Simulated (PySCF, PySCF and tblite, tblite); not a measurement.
# C₇H₁₂F+: a path driven as rotation about a bond, and NMR exchange

How fast is rotation about a bond in C₇H₁₂F+ (`CCC[C+](C)/C=C\F`), and when do the exchanging lines merge?

Computed with tblite 0.8.0 (tight binding) and PySCF 2.14.0 (DFT, with response routines of our own); each step states its level. Atoms count from 0 throughout.

### 1 The starting structure

20 atoms, charge 1, multiplicity 1; geometry from: force field or distance geometry start.

Bonds of the start (Å): C0–C1 1.54, C0–H10 1.09, C0–H8 1.09, C0–H9 1.09, C1–C2 1.53, C1–H11 1.10, C1–H12 1.08, C2–C3 1.52, C2–H13 1.10, C2–H14 1.09, C3–C4 1.48, C3–C5 1.45, C4–H15 1.09, C4–H16 1.10, C4–H17 1.10, C5–C6 1.33, C5–H18 1.10, C6–F7 1.34, C6–H19 1.08.

### 2 GFN2-xTB relaxation, start minimum

Job settings and geometry (Å):

```
{"job": {"xc": "GFN2-xTB", "basis": "xTB", "kind": "relax"}, "charge": 1, "multiplicity": 1}
C      2.991600    -0.067500     0.326400
C      1.572000     0.391900    -0.045100
C      0.553400    -0.701700     0.277800
C     -0.850900    -0.252800    -0.092400
C     -1.285800    -0.343200    -1.506000
C     -1.711100     0.274800     0.951400
C     -2.947200     0.744200     0.799200
F     -3.585700     0.779600    -0.373400
H      3.270600    -0.961600    -0.236900
H      3.701500     0.723700     0.102800
H      3.055100    -0.296300     1.393300
H      1.336600     1.298800     0.523700
H      1.543600     0.645500    -1.091100
H      0.792300    -1.614400    -0.281300
H      0.595400    -0.956900     1.339200
H     -0.511700    -0.793300    -2.127200
H     -1.487600     0.659800    -1.910700
H     -2.185300    -0.963000    -1.612800
H     -1.285300     0.302900     1.963200
H     -3.566600     1.140400     1.596900
```

The run is started by

```
$ OMP_NUM_THREADS=1 python ens_run.py task.json out
```

The driver reads the study from task.json and runs its stages one after another.

Output:

```text
step      E/eV     max force
  0    -689.65489    2.183
  1    -689.76773    1.492
  2    -689.80477    0.430
  3    -689.82164    0.293
  4    -689.83328    0.302
  5    -689.84080    0.200
  6    -689.84486    0.128
  7    -689.84753    0.107
  8    -689.84924    0.105
  9    -689.85053    0.085
 10    -689.85180    0.087
 11    -689.85320    0.116
 12    -689.85450    0.096
 13    -689.85557    0.069
 14    -689.85653    0.078
 15    -689.85749    0.076
 16    -689.85835    0.069
 17    -689.85896    0.044
 18    -689.85935    0.038
 19    -689.85963    0.033
 20    -689.85987    0.033
 21    -689.86010    0.037
 22    -689.86034    0.038
 23    -689.86063    0.039
 24    -689.86097    0.061
 25    -689.86135    0.063
 26    -689.86169    0.042
 27    -689.86196    0.031
 28    -689.86216    0.032
 29    -689.86236    0.035
 30    -689.86260    0.035
 31    -689.86285    0.041
 32    -689.86304    0.035
 33    -689.86317    0.024
 34    -689.86327    0.022
 35    -689.86337    0.029
 36    -689.86347    0.030
 37    -689.86355    0.021
 38    -689.86360    0.016
 39    -689.86366    0.019
 40    -689.86371    0.026
 41    -689.86376    0.020
 42    -689.86380    0.012
 43    -689.86384    0.015
 44    -689.86390    0.028
 45    -689.86399    0.036
 46    -689.86408    0.028
 47    -689.86417    0.023
 48    -689.86424    0.026
 49    -689.86433    0.032
 50    -689.86441    0.034
 51    -689.86448    0.018
 52    -689.86454    0.018
 53    -689.86461    0.026
 54    -689.86472    0.046
 55    -689.86486    0.049
 56    -689.86502    0.031
 57    -689.86516    0.029
 58    -689.86531    0.034
 59    -689.86548    0.051
 60    -689.86564    0.047
 61    -689.86575    0.021
 62    -689.86581    0.015
 63    -689.86585    0.017
 64    -689.86588    0.017
 65    -689.86590    0.010
 66    -689.86591    0.009
 67    -689.86592    0.010
 68    -689.86593    0.012
 69    -689.86594    0.008
 70    -689.86595    0.007
 71    -689.86596    0.008
 72    -689.86597    0.012
 73    -689.86598    0.013
 74    -689.86600    0.010
 75    -689.86602    0.009
 76    -689.86603    0.009
 77    -689.86605    0.012
 78    -689.86607    0.010
 79    -689.86608    0.009
 80    -689.86609    0.011
 81    -689.86611    0.010
 82    -689.86612    0.008
 83    -689.86612    0.005
 84    -689.86613    0.005
 85    -689.86614    0.007
 86    -689.86614    0.007
 87    -689.86615    0.005
 88    -689.86615    0.005
 89    -689.86616    0.007
 90    -689.86617    0.010
 91    -689.86617    0.008
 92    -689.86618    0.004
 93    -689.86618    0.005
 94    -689.86618    0.005
 95    -689.86619    0.004
 96    -689.86619    0.002
```

The energy fell by 0.211 eV, and the atoms moved 0.11 Å (root mean square).

### 3 Relaxed scan, rotation

Job settings and geometry (Å):

```
{"job": {"xc": "GFN2-xTB", "basis": "xTB", "coordinate": [["t", [6, 5, 3, 2], 0.25], ["t", [6, 5, 3, 4], 0.25], ["t", [18, 5, 3, 2], 0.25], ["t", [18, 5, 3, 4], 0.25]], "kind": "drive"}, "charge": 1, "multiplicity": 1}
C      2.917448    -0.057479     0.362682
C      1.517504     0.393874    -0.008800
C      0.505514    -0.783191     0.244827
C     -0.811930    -0.283953    -0.111802
C     -1.256302    -0.362103    -1.498101
C     -1.592431     0.332109     0.900635
C     -2.858684     0.793091     0.771561
F     -3.532998     0.722491    -0.343889
H      3.234282    -0.905309    -0.238456
H      3.605228     0.766266     0.180783
H      2.984557    -0.328120     1.412871
H      1.226174     1.253352     0.595095
H      1.478232     0.675492    -1.060721
H      0.816065    -1.613015    -0.389655
H      0.583547    -1.056546     1.296762
H     -0.482713    -0.744477    -2.159149
H     -1.635123     0.593714    -1.867882
H     -2.120795    -1.034084    -1.561135
H     -1.156779     0.416164     1.886761
H     -3.425944     1.232400     1.584577
```

Output:

```text
point  coordinate     E/eV
  0    -71.400     -689.84074
  1    -56.800     -689.76493
  2    -42.100     -689.64638
  3    -27.100     -689.51132
  4    -11.500     -689.40234
  5      4.500     -689.39221
  6     20.100     -689.49526
  7     35.100     -689.61809
  8     49.800     -689.71744
  9     64.500     -689.78139
 10     79.300     -689.81845
 11     94.100     -689.84455
```

The highest point is number 5, 10.3 kcal/mol above the first.

### 4 Nudged elastic band, leg 1

Changed since step 3:

```diff
@@ -1,2 +1,2 @@
-{"job": {"xc": "GFN2-xTB", "basis": "xTB", "coordinate": [["t", [6, 5, 3, 2], 0.25], ["t", [6, 5, 3, 4], 0.25], ["t", [18, 5, 3, 2], 0.25], ["t", [18, 5, 3, 4], 0.25]], "kind": "drive"}, "charge": 1, "multiplicity": 1}
+{"job": {"xc": "GFN2-xTB", "basis": "xTB", "kind": "neb"}, "charge": 1, "multiplicity": 1}
 C      2.917448    -0.057479     0.362682
```

Output:

```text
image   E - E0 / eV
  0       0.0000
  1       0.0945
  2       0.3493
  3       0.4794
  4       0.2089
  5       0.0651
  6       0.0185
```

The highest point is number 3, 11.1 kcal/mol above the first.

### 5 Saddle search, leg 1

Job settings and geometry (Å):

```
{"job": {"xc": "GFN2-xTB", "basis": "xTB", "kind": "saddle"}, "charge": 1, "multiplicity": 1}
C      2.821600    -0.317828     0.474350
C      1.525778     0.342611     0.043153
C      0.335673    -0.686729     0.221038
C     -0.809613    -0.000068    -0.318505
C     -1.103453    -0.027706    -1.735640
C     -1.663841     0.791267     0.551117
C     -2.721729     0.324616     1.204286
F     -3.099517    -0.938968     1.079357
H      3.047745    -1.190929    -0.131605
H      3.627536     0.402864     0.344919
H      2.792976    -0.611877     1.519541
H      1.328844     1.222180     0.654977
H      1.591603     0.644209    -1.001974
H      0.606943    -1.572997    -0.353418
H      0.250534    -0.912214     1.283349
H     -0.289613    -0.412926    -2.346541
H     -1.487890     0.920610    -2.114306
H     -1.948242    -0.727615    -1.839573
H     -1.430154     1.845356     0.628446
H     -3.375180     0.906145     1.837029
```

Output:

```text
step      E/eV     max force
  0    -689.38675   0.0571
  1    -689.38398   0.0936
  2    -689.38496   0.0311
  3    -689.38505   0.0224
  4    -689.38470   0.0479
  5    -689.38509   0.0102
  6    -689.38510   0.0010
lowest wavenumbers (cm-1): -142.5 62.1 68.8 112.4 137.2 174.9
```

Point group C1; 1 imaginary mode, 142i cm⁻¹, carried by F7, C4, H18, C5. Steps downhill from it reached both ends.

### 6 Shieldings, start: CAM-B3LYP/pcSseg-1

Job settings and geometry (Å):

```
{"job": {"kind": "nmr", "xc": "CAM-B3LYP", "basis": "pcSseg-1", "pop": false}, "charge": 1, "multiplicity": 1}
C      2.917448    -0.057479     0.362682
C      1.517504     0.393874    -0.008800
C      0.505514    -0.783191     0.244827
C     -0.811930    -0.283953    -0.111802
C     -1.256302    -0.362103    -1.498101
C     -1.592431     0.332109     0.900635
C     -2.858684     0.793091     0.771561
F     -3.532998     0.722491    -0.343889
H      3.234282    -0.905309    -0.238456
H      3.605228     0.766266     0.180783
H      2.984557    -0.328120     1.412871
H      1.226174     1.253352     0.595095
H      1.478232     0.675492    -1.060721
H      0.816065    -1.613015    -0.389655
H      0.583547    -1.056546     1.296762
H     -0.482713    -0.744477    -2.159149
H     -1.635123     0.593714    -1.867882
H     -2.120795    -1.034084    -1.561135
H     -1.156779     0.416164     1.886761
H     -3.425944     1.232400     1.584577
```

Output:

```text
coarse grid: 16128 points
cycle   1  E = -373.1269621794  dE =  1.435e+00  |g| = 5.874e-01  |ddm| = 3.820e+00
cycle   2  E = -373.1229219054  dE =  4.040e-03  |g| = 6.809e-01  |ddm| = 9.228e-01
cycle   3  E = -373.2043718323  dE = -8.145e-02  |g| = 8.597e-02  |ddm| = 4.358e-01
cycle   4  E = -373.2052992191  dE = -9.274e-04  |g| = 3.838e-02  |ddm| = 7.414e-02
cycle   5  E = -373.2055753615  dE = -2.761e-04  |g| = 6.445e-03  |ddm| = 3.438e-02
cycle   6  E = -373.2055854456  dE = -1.008e-05  |g| = 2.431e-03  |ddm| = 8.527e-03
cycle   7  E = -373.2055873074  dE = -1.862e-06  |g| = 8.401e-04  |ddm| = 2.819e-03
final grid: 154528 points
cycle   8  E = -373.2768361208  dE = -4.195e-05  |g| = 4.950e-03  |ddm| = 2.245e-02
cycle   9  E = -373.2768370112  dE = -8.904e-07  |g| = 4.878e-03  |ddm| = 6.734e-03
cycle  10  E = -373.2768417325  dE = -4.721e-06  |g| = 7.845e-04  |ddm| = 3.171e-03
cycle  11  E = -373.2768418183  dE = -8.583e-08  |g| = 1.718e-04  |ddm| = 5.728e-04
cycle  12  E = -373.2768418237  dE = -5.340e-09  |g| = 5.841e-05  |ddm| = 1.847e-04
cycle  13  E = -373.2768418245  dE = -8.718e-10  |g| = 1.073e-05  |ddm| = 6.237e-05
converged SCF energy = -373.2768418245

GIAO shielding tensors (ppm)
atom      isotropic    diamagn.    paramagn.     s11        s22        s33       span
  0 C      164.886     243.393     -78.507    153.499    155.426    185.733     32.234
  1 C      145.374     251.090    -105.716    130.824    136.938    168.358     37.534
  2 C      119.699     253.969    -134.270     83.841    130.272    144.985     61.145
  3 C      -95.256     264.129    -359.385   -252.062   -193.437    159.730    411.792
  4 C      145.203     248.522    -103.318    115.287    153.631    166.692     51.406
  5 C       56.515     257.756    -201.240    -52.034     78.421    143.159    195.192
  6 C      -16.908     246.287    -263.196   -122.233     -5.452     76.959    199.192
  7 F      157.254     474.341    -317.087    -13.728     24.564    460.925    474.653
  8 H       30.065      27.988       2.077     25.780     28.408     36.007     10.228
  9 H       29.617      26.336       3.281     25.085     26.568     37.199     12.114
 10 H       30.107      28.281       1.826     25.815     28.449     36.056     10.241
 11 H       30.026      33.675      -3.650     25.390     30.461     34.226      8.836
 12 H       29.665      33.337      -3.672     24.945     30.340     33.710      8.766
 13 H       28.167      33.524      -5.357     25.004     28.365     31.131      6.127
 14 H       28.440      34.015      -5.575     25.057     28.549     31.713      6.656
 15 H       28.162      30.904      -2.742     24.068     29.202     31.217      7.149
 16 H       27.995      29.726      -1.731     24.338     27.581     32.067      7.730
 17 H       27.971      27.377       0.594     23.691     27.170     33.052      9.361
 18 H       24.634      33.551      -8.917     21.910     23.009     28.982      7.072
 19 H       23.301      25.674      -2.373     20.280     23.997     25.625      5.345
```

Wall time 21 s (1 thread of AMD EPYC 9R45, shared host); peak memory 1 GiB.

This run: HOMO -14.71 eV, LUMO -7.31 eV.

### 7 Shieldings, saddle of leg 1: CAM-B3LYP/pcSseg-1

Job settings and geometry (Å):

```
{"job": {"kind": "nmr", "xc": "CAM-B3LYP", "basis": "pcSseg-1", "pop": false}, "charge": 1, "multiplicity": 1}
C      2.822210    -0.300884     0.512998
C      1.532460     0.364605     0.074028
C      0.356047    -0.689395     0.159048
C     -0.808636    -0.013600    -0.352542
C     -1.171900    -0.084384    -1.750338
C     -1.616957     0.799676     0.542525
C     -2.696131     0.373586     1.184545
F     -3.130148    -0.870570     1.037296
H      3.087207    -1.130937    -0.136113
H      3.620715     0.437394     0.461660
H      2.757024    -0.661268     1.535816
H      1.300282     1.205843     0.725933
H      1.623411     0.722317    -0.951483
H      0.649733    -1.541301    -0.454750
H      0.259991    -0.968728     1.208360
H     -0.375121    -0.457484    -2.391393
H     -1.607721     0.840970    -2.130238
H     -1.993997    -0.817135    -1.800510
H     -1.301432     1.826775     0.675183
H     -3.307036     0.964521     1.849972
```

Output:

```text
coarse grid: 16128 points
cycle   1  E = -373.0984717546  dE =  1.431e+00  |g| = 6.004e-01  |ddm| = 3.806e+00
cycle   2  E = -373.0942870209  dE =  4.185e-03  |g| = 6.868e-01  |ddm| = 1.069e+00
cycle   3  E = -373.1774999625  dE = -8.321e-02  |g| = 7.694e-02  |ddm| = 5.378e-01
cycle   4  E = -373.1782556004  dE = -7.556e-04  |g| = 3.914e-02  |ddm| = 7.846e-02
cycle   5  E = -373.1785682602  dE = -3.127e-04  |g| = 7.271e-03  |ddm| = 3.733e-02
cycle   6  E = -373.1785801771  dE = -1.192e-05  |g| = 2.512e-03  |ddm| = 8.379e-03
cycle   7  E = -373.1785817576  dE = -1.581e-06  |g| = 6.374e-04  |ddm| = 2.578e-03
final grid: 154528 points
cycle   8  E = -373.2488801608  dE = -4.019e-05  |g| = 4.944e-03  |ddm| = 2.034e-02
cycle   9  E = -373.2488809612  dE = -8.003e-07  |g| = 4.975e-03  |ddm| = 6.747e-03
cycle  10  E = -373.2488856258  dE = -4.665e-06  |g| = 7.002e-04  |ddm| = 3.349e-03
cycle  11  E = -373.2488857000  dE = -7.416e-08  |g| = 1.752e-04  |ddm| = 6.025e-04
cycle  12  E = -373.2488857067  dE = -6.711e-09  |g| = 4.979e-05  |ddm| = 2.155e-04
cycle  13  E = -373.2488857074  dE = -7.602e-10  |g| = 1.609e-05  |ddm| = 6.263e-05
converged SCF energy = -373.2488857074

GIAO shielding tensors (ppm)
atom      isotropic    diamagn.    paramagn.     s11        s22        s33       span
  0 C      163.135     243.516     -80.381    149.683    154.428    185.293     35.611
  1 C      141.155     252.068    -110.912    121.145    132.706    169.615     48.470
  2 C      106.399     255.290    -148.892     53.199    128.898    137.099     83.900
  3 C     -169.591     263.254    -432.845   -371.426   -286.092    148.745    520.171
  4 C      131.002     250.225    -119.222     89.012    145.615    158.380     69.368
  5 C       60.320     263.055    -202.734    -30.170     99.940    111.190    141.361
  6 C       24.652     242.945    -218.293    -53.517     41.912     85.561    139.078
  7 F      274.709     476.082    -201.373    171.718    232.719    419.691    247.972
  8 H       29.909      28.151       1.757     25.733     28.201     35.793     10.060
  9 H       29.465      26.065       3.400     24.949     26.405     37.041     12.092
 10 H       29.817      28.250       1.567     25.706     28.266     35.479      9.773
 11 H       29.682      33.454      -3.772     24.785     29.935     34.325      9.540
 12 H       29.615      33.282      -3.667     25.265     29.980     33.599      8.334
 13 H       27.493      34.146      -6.653     24.677     27.676     30.126      5.449
 14 H       27.396      33.913      -6.517     24.364     27.511     30.314      5.950
 15 H       27.441      30.689      -3.248     24.346     27.866     30.112      5.766
 16 H       27.424      28.247      -0.824     24.545     26.743     30.983      6.438
 17 H       27.644      26.784       0.860     24.398     26.228     32.305      7.907
 18 H       25.429      31.283      -5.854     24.556     24.902     26.829      2.273
 19 H       24.700      26.540      -1.841     22.263     24.948     26.889      4.626
```

Wall time 25 s (1 thread of AMD EPYC 9R45, shared host); peak memory 1.1 GiB.

Key values: HOMO -13.89 eV, LUMO -7.32 eV.

The fields below are evaluated on a grid from the run's orbitals.

Frontier orbitals at CAM-B3LYP/pcSseg-1, with the share of their density that lies nearest to each atom:

```tsv
orbital	energy (eV)	lies on
HOMO	-13.89	C5 40 %; C6 27 %; F7 14 %
LUMO	-7.32	C3 58 %; H17 8 %; C1 7 %
```

ELF in a plane through or near 6 of the atoms.

Values, 10 rows by 14 columns:
```
0.00 0.00 0.00 0.00 0.00 0.00 0.00 0.00 0.00 0.00 0.00 0.00 0.00 0.00
0.00 0.00 0.00 0.00 0.00 0.00 0.00 0.00 0.00 0.00 0.00 0.00 0.00 0.00
0.00 0.00 0.00 0.01 0.02 0.00 0.00 0.00 0.17 0.15 0.90 0.95 0.00 0.00
0.00 0.00 0.03 0.60 0.83 0.02 0.01 0.02 0.70 0.73 0.95 0.96 0.02 0.00
0.00 0.00 0.35 0.65 0.48 0.46 0.35 0.11 0.64 0.86 0.50 0.16 0.00 0.00
0.00 0.00 0.13 0.70 0.58 0.53 0.79 0.86 0.19 0.24 0.11 0.02 0.00 0.00
0.00 0.00 0.02 0.29 0.02 0.08 0.02 0.30 0.27 0.63 0.07 0.00 0.00 0.00
0.00 0.00 0.00 0.00 0.00 0.00 0.46 1.00 0.81 0.62 0.12 0.00 0.00 0.00
0.00 0.00 0.00 0.00 0.00 0.00 0.09 0.94 0.28 0.02 0.00 0.00 0.00 0.00
0.00 0.00 0.00 0.00 0.00 0.00 0.00 0.00 0.00 0.00 0.00 0.00 0.00 0.00
```
The map spans 12.3 Å across and 10.1 Å up, centred on the molecule. Atoms in the plane (x, y in Å): C0 (-2.9, 0.4), C3 (0.8, -0.3), C4 (1.2, -1.7), C6 (2.7, 1.3), H15 (0.4, -2.4), H19 (3.3, 2.1).

log10 of the density (e/Å³) in the same plane.

Ten even steps from ' ' (-4.0) to '@' (1.4):
```
                                                        
                                                        
                                        ..              
                                ..::::::----::..        
        ....::::::::....  ....::----====++++==--..      
        ::----==----::::::::::--====++******++==::      
      ..--==++++++====------====++**########**==::..    
    ..::==++******++++++++====++**####@@%%##**==::      
    ..--++**########************##########**++--::      
    ::--++**##@@%%##################******++==--..      
    ..--==**##################@@%%##**++====--::        
    ..::--++++**++++********######**++==----::..        
      ..::--==============++**##%%##**++==::..          
        ..::::----------==++**##@@####++==::..          
              ......::--==**######****++--::..          
                    ..::==++******++++==--..            
                      ..::--======----::..              
                        ....::::::....                  
                                                        
                                                        
```
The map spans 12.3 Å across and 10.1 Å up, centred on the molecule. Atoms in the plane (x, y in Å): C0 (-2.9, 0.4), C3 (0.8, -0.3), C4 (1.2, -1.7), C6 (2.7, 1.3), H15 (0.4, -2.4), H19 (3.3, 2.1).

On the surface of density 0.002 e/bohr³ the electrostatic potential runs from 2.68 V near F7 to 5.76 V near H18.

(Part 1 of 2 ends here.)
